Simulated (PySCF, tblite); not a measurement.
# C₆H₁₂BBrO: Lewis adducts, part 2 of 3

tblite 0.8.0 and PySCF 2.14.0. Atoms count from 0. The steps go on from the part before.

## 7. Harmonic vibrations with GFN2-xTB

What the job is given:

```
{"job": {"kind": "ir", "xc": "GFN2-xTB", "basis": "xTB"}, "charge": -1, "multiplicity": 1}
C      3.269413    -0.110494    -0.373328
O      1.902207    -0.111360    -0.183115
B      1.386040     0.660442     0.929801
Br     1.928095    -0.302195     2.712120
C     -0.242255     0.677005     0.903423
C     -0.854352     1.148075    -0.432763
C     -1.199660    -0.310441    -0.763923
C     -2.593822    -0.593453    -1.299996
C     -0.915274    -0.695566     0.693996
H      3.493975    -0.653517    -1.299796
H      3.799061    -0.605438     0.457260
H      3.673367     0.913382    -0.458775
H     -0.635329     1.222120     1.771256
H     -1.742989     1.774197    -0.312457
H     -0.164995     1.639377    -1.119718
H     -0.449096    -0.741402    -1.429293
H     -3.349020    -0.157712    -0.646015
H     -2.770777    -1.667782    -1.358636
H     -2.719137    -0.169078    -2.296964
H     -1.827691    -0.830074     1.281211
H     -0.273136    -1.563022     0.838336
H      1.881572     1.767908     1.023271
```

Output:

```text
mode    cm-1     km/mol
  1      40.8      0.68
  2      44.5      0.09
  3      94.1      2.36
  4     113.8      1.56
  5     139.5      0.99
  6     159.9      0.15
  7     196.3      0.52
  8     203.4      0.29
  9     237.3      3.66
 10     317.7      3.25
 11     342.2      1.62
 12     415.3      1.41
 13     498.3      4.90
 14     537.7     45.22
 15     675.8      7.08
 16     777.8     50.06
 17     852.4     25.95
 18     857.4     60.22
 19     913.7     13.37
 20     948.2      4.84
 21     964.0      3.42
 22    1011.3     18.24
 23    1024.5     82.30
 24    1042.0     26.00
 25    1069.5    147.37
 26    1079.3     31.87
 27    1110.6    105.31
 28    1131.4    146.73
 29    1147.9      3.20
 30    1154.5     10.95
 31    1159.0      7.21
 32    1182.3     43.77
 33    1204.1      8.82
 34    1231.3      4.17
 35    1249.6      0.85
 36    1252.8      0.93
 37    1272.3      2.13
 38    1283.6      2.83
 39    1333.2     11.31
 40    1399.9      0.06
 41    1430.0      6.43
 42    1479.0      7.91
 43    1490.4      0.21
 44    1498.5      3.39
 45    1508.8      0.18
 46    1512.3      0.45
 47    1514.5      0.59
 48    2202.7    295.61
 49    2802.0    111.00
 50    2842.8     82.35
 51    2882.9    116.61
 52    2906.7    128.87
 53    2924.4     61.48
 54    2935.0     95.78
 55    2964.8     41.49
 56    2976.7     61.91
 57    2987.8    108.19
 58    2993.4     53.85
 59    2997.9     98.40
 60    3005.5     64.78
ZPE 475.668  H(298)-E 507.761  G(298)-E 377.454 kJ/mol  S 437.05 J/(mol K)
```

Hardware: 1 thread of Intel Xeon Platinum 8175M at 2.50GHz, shared host.

The strongest bands and the atoms that carry them (share of the mass-weighted mode):

```
cm⁻¹  km/mol                        atoms
1070   147.4                     H21 57 %
1111   105.3             O1 46 %, C0 41 %
1131   146.7  H21 33 %, B2 25 %, H12 13 %
2203   295.6                     H21 94 %
2802   111.0           H11 72 %, H10 20 %
2883   116.6                     H12 86 %
2907   128.9                      H9 90 %
2988   108.2           H18 69 %, H17 18 %
```

## 8. Optimising the geometry at PBE0-D3(BJ)/ma-def2-SVP

This step treats C6H13BBrO−, `CO[BH-](Br)[C@H]1C[C@H](C)C1`.

The job, as its differences from that of step 7:

```diff
@@ -1,2 +1,2 @@
-{"job": {"kind": "ir", "xc": "GFN2-xTB", "basis": "xTB"}, "charge": -1, "multiplicity": 1}
+{"job": {"xc": "PBE0", "basis": "ma-def2-SVP", "d3": "d3bj", "grid": 1, "kind": "geom"}, "charge": -1, "multiplicity": 1}
 C      3.269413    -0.110494    -0.373328
```

Output:

```text
step   0  E = -2909.57909359  max force = 0.015355
step   1  E = -2909.58313274  max force = 0.005773
step   2  E = -2909.58336467  max force = 0.002350
step   3  E = -2909.58343185  max force = 0.000693
step   4  E = -2909.58344317  max force = 0.000154
optimisation converged
```

Run time: 6.4 min. Hardware: 1 thread of Intel Xeon Platinum 8175M at 2.50GHz, shared host; peak memory 1.3 GiB.

The steps of the relaxation:

```
step  energy from step 0 (eV)  largest force component (eV/Å)
   0                   0.0000                          0.7896
   1                  -0.1099                          0.2969
   2                  -0.1162                          0.1208
   3                  -0.1181                          0.0356
   4                  -0.1184                          0.0079
```

Close pairs (by a distance rule), those that changed most:

```
  bond  before (Å)  after (Å)  change (Å)
B2–Br3       2.097      2.267      +0.170
 O1–B2       1.449      1.422      -0.027
 B2–C4       1.629      1.605      -0.024
B2–H21       1.217      1.235      +0.018
C7–H16       1.090      1.104      +0.014
C5–H14       1.090      1.104      +0.014
C7–H17       1.090      1.104      +0.013
C7–H18       1.091      1.104      +0.013
```

The end geometry stands in the next job.

```
                         at the end point                value
  point group (found at 0.08 Å tolerance)                   C1
rotational constants (GHz, main isotopes)  1.845, 0.574, 0.491
```

## 9. Single point (C₆H₁₃BBrO−): wB97X-D3(BJ)/ma-def2-SVP

Geometry: PBE0-D3(BJ)/ma-def2-SVP.

What the job is given:

```
{"job": {"kind": "sp", "xc": "wB97X", "basis": "ma-def2-SVP", "d3": "d3bj", "grid": 2}, "charge": -1, "multiplicity": 1}
C      3.221527    -0.227497    -0.442476
O      1.860444    -0.172210    -0.200785
B      1.396422     0.649805     0.863339
Br     2.048088    -0.336674     2.797083
C     -0.204103     0.722104     0.958970
C     -0.867516     1.210635    -0.358271
C     -1.182940    -0.257305    -0.708046
C     -2.513722    -0.590620    -1.349777
C     -0.947952    -0.621455     0.772139
H      3.405418    -0.781025    -1.381720
H      3.759182    -0.742739     0.378050
H      3.667842     0.784247    -0.542910
H     -0.482830     1.291979     1.860089
H     -1.794746     1.788663    -0.182349
H     -0.237900     1.773939    -1.068965
H     -0.352442    -0.664450    -1.306156
H     -3.350796    -0.190624    -0.751024
H     -2.660037    -1.681370    -1.435621
H     -2.596519    -0.162136    -2.364083
H     -1.901904    -0.665216     1.330216
H     -0.373462    -1.536844     0.985757
H      1.982466     1.732694     0.961906
```

Output:

```text
coarse grid: 80912 points
cycle   1  E = -2910.2536990528  dE =  6.514e-02  |g| = 6.517e-01  |ddm| = 6.277e+00
cycle   2  E = -2910.2804358105  dE = -2.674e-02  |g| = 6.675e-01  |ddm| = 2.367e+00
cycle   3  E = -2910.3615018412  dE = -8.107e-02  |g| = 6.993e-02  |ddm| = 1.051e+00
cycle   4  E = -2910.3627115904  dE = -1.210e-03  |g| = 2.745e-02  |ddm| = 2.690e-01
cycle   5  E = -2910.3628812333  dE = -1.696e-04  |g| = 8.590e-03  |ddm| = 7.918e-02
cycle   6  E = -2910.3628953327  dE = -1.410e-05  |g| = 1.149e-03  |ddm| = 3.402e-02
cycle   7  E = -2910.3628962925  dE = -9.598e-07  |g| = 5.992e-04  |ddm| = 1.284e-02
final grid: 172576 points
cycle   8  E = -2910.3628957649  dE = -1.240e-07  |g| = 4.972e-04  |ddm| = 6.587e-03
cycle   9  E = -2910.3628957920  dE = -2.712e-08  |g| = 4.208e-04  |ddm| = 2.456e-03
cycle  10  E = -2910.3628958337  dE = -4.168e-08  |g| = 3.432e-05  |ddm| = 8.185e-04
cycle  11  E = -2910.3628958350  dE = -1.320e-09  |g| = 1.937e-05  |ddm| = 4.800e-04
converged SCF energy = -2910.3628958350
```

Run time: 67 s. Hardware: 1 thread of Intel Xeon Platinum 8175M at 2.50GHz, shared host; peak memory 1.5 GiB.

## 10. Single point (C6H13BBrO−): wB97X-D3(BJ)/ma-def2-SVP in dichloromethane

Geometry: PBE0-D3(BJ)/ma-def2-SVP.

The job, as its differences from that of step 9:

```diff
@@ -1,2 +1,2 @@
-{"job": {"kind": "sp", "xc": "wB97X", "basis": "ma-def2-SVP", "d3": "d3bj", "grid": 2}, "charge": -1, "multiplicity": 1}
+{"job": {"kind": "sp", "xc": "wB97X", "basis": "ma-def2-SVP", "d3": "d3bj", "grid": 2, "solvent": "dichloromethane"}, "charge": -1, "multiplicity": 1}
 C      3.221527    -0.227497    -0.442476
```

Output:

```text
final grid: 172576 points
cycle   1  E = -2910.4350275839  dE = -2.408e-03  |g| = 2.370e-02  |ddm| = 7.762e-01
cycle   2  E = -2910.4352588021  dE = -2.312e-04  |g| = 1.544e-02  |ddm| = 2.433e-01
cycle   3  E = -2910.4353208052  dE = -6.200e-05  |g| = 4.595e-03  |ddm| = 4.821e-02
cycle   4  E = -2910.4353328592  dE = -1.205e-05  |g| = 2.343e-03  |ddm| = 4.718e-02
cycle   5  E = -2910.4353345821  dE = -1.723e-06  |g| = 5.338e-04  |ddm| = 1.221e-02
cycle   6  E = -2910.4353347314  dE = -1.493e-07  |g| = 1.713e-04  |ddm| = 3.209e-03
cycle   7  E = -2910.4353347504  dE = -1.899e-08  |g| = 6.776e-05  |ddm| = 1.479e-03
cycle   8  E = -2910.4353347530  dE = -2.644e-09  |g| = 1.477e-05  |ddm| = 5.729e-04
converged SCF energy = -2910.4353347530
```

It took 61 s on 1 thread of Intel Xeon Platinum 8175M at 2.50GHz, shared host; peak memory 1.6 GiB.

## 11. Single point (C6H12BBrO): wB97X-D3(BJ)/ma-def2-SVP in dichloromethane

Geometry: PBE0-D3(BJ)/ma-def2-SVP.

What the job is given:

```
{"job": {"kind": "sp", "xc": "wB97X", "basis": "ma-def2-SVP", "d3": "d3bj", "grid": 2, "solvent": "dichloromethane"}, "charge": 0, "multiplicity": 1}
C      3.428032     0.113337    -0.450757
O      2.070494     0.425147    -0.246871
B      1.330599     0.270915     0.856134
Br     2.130075    -0.458651     2.488381
C     -0.192958     0.621686     0.880057
C     -0.797955     1.076382    -0.467851
C     -1.275262    -0.369218    -0.715593
C     -2.629749    -0.604373    -1.345515
C     -1.090769    -0.649722     0.789767
H      3.500779    -0.769997    -1.102573
H      3.945916    -0.093407     0.497499
H      3.906022     0.964679    -0.955073
H     -0.399721     1.262183     1.753351
H     -1.651382     1.757037    -0.317314
H     -0.116241     1.520300    -1.208586
H     -0.499992    -0.911386    -1.284072
H     -3.419274    -0.069786    -0.792411
H     -2.890865    -1.674854    -1.350041
H     -2.653980    -0.250284    -2.388580
H     -2.032236    -0.511659     1.345227
H     -0.656773    -1.617297     1.088318
```

Output:

```text
final grid: 167208 points
cycle   1  E = -2909.7113603210  dE = -2.871e-04  |g| = 7.517e-03  |ddm| = 2.603e-01
cycle   2  E = -2909.7113884617  dE = -2.814e-05  |g| = 3.993e-03  |ddm| = 6.528e-02
cycle   3  E = -2909.7113930177  dE = -4.556e-06  |g| = 1.871e-03  |ddm| = 1.715e-02
cycle   4  E = -2909.7113944395  dE = -1.422e-06  |g| = 7.239e-04  |ddm| = 1.167e-02
cycle   5  E = -2909.7113946090  dE = -1.695e-07  |g| = 1.826e-04  |ddm| = 3.564e-03
cycle   6  E = -2909.7113946202  dE = -1.122e-08  |g| = 3.931e-05  |ddm| = 8.014e-04
cycle   7  E = -2909.7113946213  dE = -1.026e-09  |g| = 1.058e-05  |ddm| = 3.698e-04
converged SCF energy = -2909.7113946213
```

Wall time 51 s (1 thread of Intel Xeon Platinum 8175M at 2.50GHz, shared host); peak memory 1.5 GiB.

## 12. Optimising the geometry with GFN2-xTB

This step treats C₆H₁₂BBrFO−, `CO[B-](F)(Br)[C@H]1C[C@H](C)C1`.

What the job is given:

```
{"job": {"kind": "relax", "xc": "GFN2-xTB", "basis": "xTB"}, "charge": -1, "multiplicity": 1}
C      3.444300     0.107200    -0.456000
O      2.059800     0.433800    -0.269900
B      1.348000     0.263300     0.859300
Br     2.127600    -0.444000     2.467800
C     -0.196200     0.617800     0.891400
C     -0.809000     1.074700    -0.476600
C     -1.274800    -0.363400    -0.726600
C     -2.618300    -0.595400    -1.340500
C     -1.081800    -0.656600     0.788500
H      3.491400    -0.772700    -1.097300
H      3.939000    -0.097400     0.490600
H      3.897600     0.958000    -0.955200
H     -0.410900     1.264500     1.769900
H     -1.644000     1.755100    -0.326200
H     -0.123700     1.537200    -1.208100
H     -0.506400    -0.909500    -1.263100
H     -3.418100    -0.063600    -0.789400
H     -2.894400    -1.686300    -1.353500
H     -2.656100    -0.244400    -2.380200
H     -2.022900    -0.508800     1.354100
H     -0.664300    -1.604800     1.093400
F      1.902300     1.556000     1.327300
```

Output:

```text
step      E/eV     max force
  0    -907.42784    7.026
  1    -908.61282    3.655
  2    -909.28953    2.344
  3    -909.61925    1.624
  4    -909.71162    1.356
  5    -909.79197    0.570
  6    -909.81929    0.368
  7    -909.83840    0.380
  8    -909.85869    0.515
  9    -909.87415    0.449
 10    -909.88540    0.264
 11    -909.89259    0.264
 12    -909.89912    0.242
 13    -909.90654    0.229
 14    -909.91464    0.254
 15    -909.92307    0.256
 16    -909.93174    0.243
 17    -909.94029    0.231
 18    -909.94835    0.237
 19    -909.95513    0.206
 20    -909.96016    0.143
 21    -909.96359    0.100
 22    -909.96580    0.090
 23    -909.96725    0.092
 24    -909.96835    0.073
 25    -909.96936    0.067
 26    -909.97040    0.071
 27    -909.97143    0.078
 28    -909.97243    0.069
 29    -909.97341    0.079
 30    -909.97437    0.075
 31    -909.97532    0.064
 32    -909.97631    0.067
 33    -909.97744    0.077
 34    -909.97869    0.089
 35    -909.97991    0.087
 36    -909.98095    0.063
 37    -909.98188    0.057
 38    -909.98273    0.061
 39    -909.98354    0.067
 40    -909.98441    0.068
 41    -909.98536    0.057
 42    -909.98627    0.055
 43    -909.98693    0.052
 44    -909.98735    0.047
 45    -909.98773    0.049
 46    -909.98829    0.057
 47    -909.98912    0.069
 48    -909.99019    0.089
 49    -909.99130    0.089
 50    -909.99238    0.075
 51    -909.99347    0.080
 52    -909.99458    0.090
 53    -909.99532    0.059
 54    -909.99598    0.058
 55    -909.99635    0.056
 56    -909.99696    0.047
 57    -909.99733    0.046
 58    -909.99786    0.044
 59    -909.99818    0.040
 60    -909.99846    0.035
 61    -909.99866    0.031
 62    -909.99881    0.027
 63    -909.99895    0.031
 64    -909.99912    0.034
 65    -909.99931    0.033
 66    -909.99949    0.028
 67    -909.99965    0.027
 68    -909.99982    0.036
 69    -910.00006    0.045
 70    -910.00040    0.047
 71    -910.00080    0.042
 72    -910.00120    0.041
 73    -910.00162    0.047
 74    -910.00211    0.055
 75    -910.00266    0.064
 76    -910.00320    0.059
 77    -910.00364    0.041
 78    -910.00396    0.043
 79    -910.00414    0.037
 80    -910.00433    0.038
 81    -910.00443    0.028
 82    -910.00450    0.016
 83    -910.00454    0.013
 84    -910.00457    0.014
 85    -910.00459    0.012
 86    -910.00462    0.012
 87    -910.00465    0.013
 88    -910.00468    0.016
 89    -910.00472    0.016
 90    -910.00475    0.012
 91    -910.00477    0.010
 92    -910.00480    0.013
 93    -910.00482    0.012
 94    -910.00484    0.009
```

Hardware: 1 thread of Intel Xeon Platinum 8175M at 2.50GHz, shared host.

Step by step: (not every step is listed)

```
step  energy from step 0 (eV)  largest force (eV/Å)
   0                   0.0000                7.0261
   1                  -1.1850                3.6546
   2                  -1.8617                2.3439
   3                  -2.1914                1.6245
   4                  -2.2838                1.3564
   5                  -2.3641                0.5696
   6                  -2.3915                0.3685
   7                  -2.4106                0.3797
   8                  -2.4309                0.5149
  16                  -2.5039                0.2434
  24                  -2.5405                0.0734
  32                  -2.5485                0.0671
  40                  -2.5566                0.0679
  48                  -2.5624                0.0887
  56                  -2.5691                0.0472
  64                  -2.5713                0.0336
  72                  -2.5734                0.0407
  80                  -2.5765                0.0378
  88                  -2.5768                0.0164
  89                  -2.5769                0.0157
  90                  -2.5769                0.0124
  91                  -2.5769                0.0101
  92                  -2.5770                0.0126
  93                  -2.5770                0.0121
  94                  -2.5770                0.0092
```

Close pairs (by a distance rule), those that changed most:

```
  bond  before (Å)  after (Å)  change (Å)
B2–Br3       1.922      2.115      +0.193
 O1–B2       1.346      1.431      +0.085
B2–F21       1.482      1.407      -0.075
 B2–C4       1.585      1.630      +0.045
 C0–O1       1.435      1.390      -0.044
C7–H17       1.125      1.090      -0.035
 C6–C7       1.495      1.520      +0.025
 C4–C5       1.567      1.544      -0.023
```

The end geometry stands in the next job.

## 13. Vibrational analysis with GFN2-xTB

What the job is given:

```
{"job": {"kind": "ir", "xc": "GFN2-xTB", "basis": "xTB"}, "charge": -1, "multiplicity": 1}
C      3.316793    -0.078936    -0.394628
O      1.937723    -0.067285    -0.218873
B      1.401592     0.651520     0.896248
Br     1.955237    -0.356774     2.671605
C     -0.227648     0.694913     0.872096
C     -0.839116     1.139158    -0.474471
C     -1.209862    -0.322430    -0.763907
C     -2.613311    -0.594767    -1.279993
C     -0.920370    -0.672333     0.702507
H      3.535518    -0.626125    -1.317691
H      3.822792    -0.581067     0.443227
H      3.725260     0.938069    -0.477118
H     -0.599318     1.271305     1.727574
H     -1.715917     1.781553    -0.362974
H     -0.145443     1.600960    -1.176029
H     -0.472438    -0.783390    -1.423357
H     -3.353682    -0.129332    -0.630240
H     -2.810723    -1.666439    -1.310427
H     -2.739335    -0.191959    -2.285344
H     -1.830175    -0.774855     1.297966
H     -0.290602    -1.545304     0.867886
F      1.962199     1.934460     1.035784
```

Output:

```text
mode    cm-1     km/mol
  1      34.7      0.36
  2      42.1      0.04
  3      91.9      2.38
  4     102.2      1.05
  5     129.4      1.28
  6     142.7      0.53
  7     192.7      1.17
  8     200.2      0.32
  9     214.7      2.01
 10     231.4      6.98
 11     275.7      4.88
 12     311.9      2.57
 13     370.4      5.80
 14     429.9      3.18
 15     492.3      4.55
 16     554.8     68.68
 17     668.5    112.32
 18     703.3     68.44
 19     851.9      5.89
 20     895.9    146.77
 21     913.2     43.98
 22     928.6    116.78
 23     963.5     10.29
 24     966.9     76.54
 25    1012.3      1.59
 26    1044.3     15.77
 27    1067.0      7.20
 28    1091.7     20.39
 29    1109.4    196.07
 30    1147.2      2.78
 31    1150.9      3.35
 32    1158.6     13.84
 33    1176.1     31.75
 34    1203.1      6.36
 35    1229.5      1.53
 36    1247.9      0.59
 37    1250.3      0.15
 38    1270.9      2.01
 39    1282.5      8.42
 40    1333.6     12.41
 41    1400.2      0.01
 42    1423.8      4.10
 43    1477.7      6.02
 44    1488.9      0.11
 45    1494.4      3.49
 46    1506.2      0.14
 47    1507.5      0.25
 48    1511.4      0.51
 49    2856.8     69.89
 50    2882.9     68.13
 51    2901.2     96.97
 52    2929.0    110.16
 53    2938.4     53.26
 54    2948.0     66.93
 55    2969.5     54.20
 56    2988.1     34.75
 57    2993.4     86.77
 58    2994.5     81.66
 59    3000.2     96.75
 60    3010.4     63.22
ZPE 458.807  H(298)-E 493.705  G(298)-E 357.398 kJ/mol  S 457.18 J/(mol K)
```

The strongest bands and the atoms that carry them (share of the mass-weighted mode):

```
cm⁻¹  km/mol                                atoms
 668   112.3            B2 26 %, O1 22 %, C4 16 %
 896   146.8                              B2 46 %
 929   116.8                    B2 31 %, H16 15 %
1109   196.1  O1 28 %, C0 19 %, B2 17 %, H12 14 %
2901    97.0                             H12 86 %
2929   110.2                              H9 89 %
2993    86.8                   H18 46 %, H17 32 %
3000    96.8         H17 47 %, H18 14 %, H20 14 %
```

## 14. Relaxing the molecule at PBE0-D3(BJ)/ma-def2-SVP

This step treats C6H12BBrFO−, `CO[B-](F)(Br)[C@H]1C[C@H](C)C1`.

The job, as its differences from that of step 13:

```diff
@@ -1,2 +1,2 @@
-{"job": {"kind": "ir", "xc": "GFN2-xTB", "basis": "xTB"}, "charge": -1, "multiplicity": 1}
+{"job": {"xc": "PBE0", "basis": "ma-def2-SVP", "d3": "d3bj", "grid": 1, "kind": "geom"}, "charge": -1, "multiplicity": 1}
 C      3.316793    -0.078936    -0.394628
```

Output:

```text
step   0  E = -3008.73568762  max force = 0.013994
step   1  E = -3008.73942951  max force = 0.003610
step   2  E = -3008.73964072  max force = 0.001348
step   3  E = -3008.73970363  max force = 0.000902
step   4  E = -3008.73971393  max force = 0.000239
optimisation converged
```

Run time: 7 min. Hardware: 1 thread of Intel Xeon Platinum 8175M at 2.50GHz, shared host; peak memory 1.6 GiB.

Relaxation path:

```
step  energy from step 0 (eV)  largest force component (eV/Å)
   0                   0.0000                          0.7196
   1                  -0.1018                          0.1856
   2                  -0.1076                          0.0693
   3                  -0.1093                          0.0464
   4                  -0.1096                          0.0123
```

Distances of close pairs at the start and the end, largest changes first:

```
  bond  before (Å)  after (Å)  change (Å)
B2–Br3       2.115      2.284      +0.168
 B2–C4       1.630      1.602      -0.028
 O1–B2       1.431      1.412      -0.019
C7–H16       1.089      1.104      +0.015
C5–H14       1.089      1.103      +0.014
C7–H17       1.090      1.104      +0.014
C7–H18       1.090      1.104      +0.014
C5–H13       1.093      1.106      +0.013
```

The end geometry stands in the next job.

```
                         at the end point                value
  point group (found at 0.08 Å tolerance)                   C1
rotational constants (GHz, main isotopes)  1.410, 0.541, 0.478
```

[end of part 2 of 3]
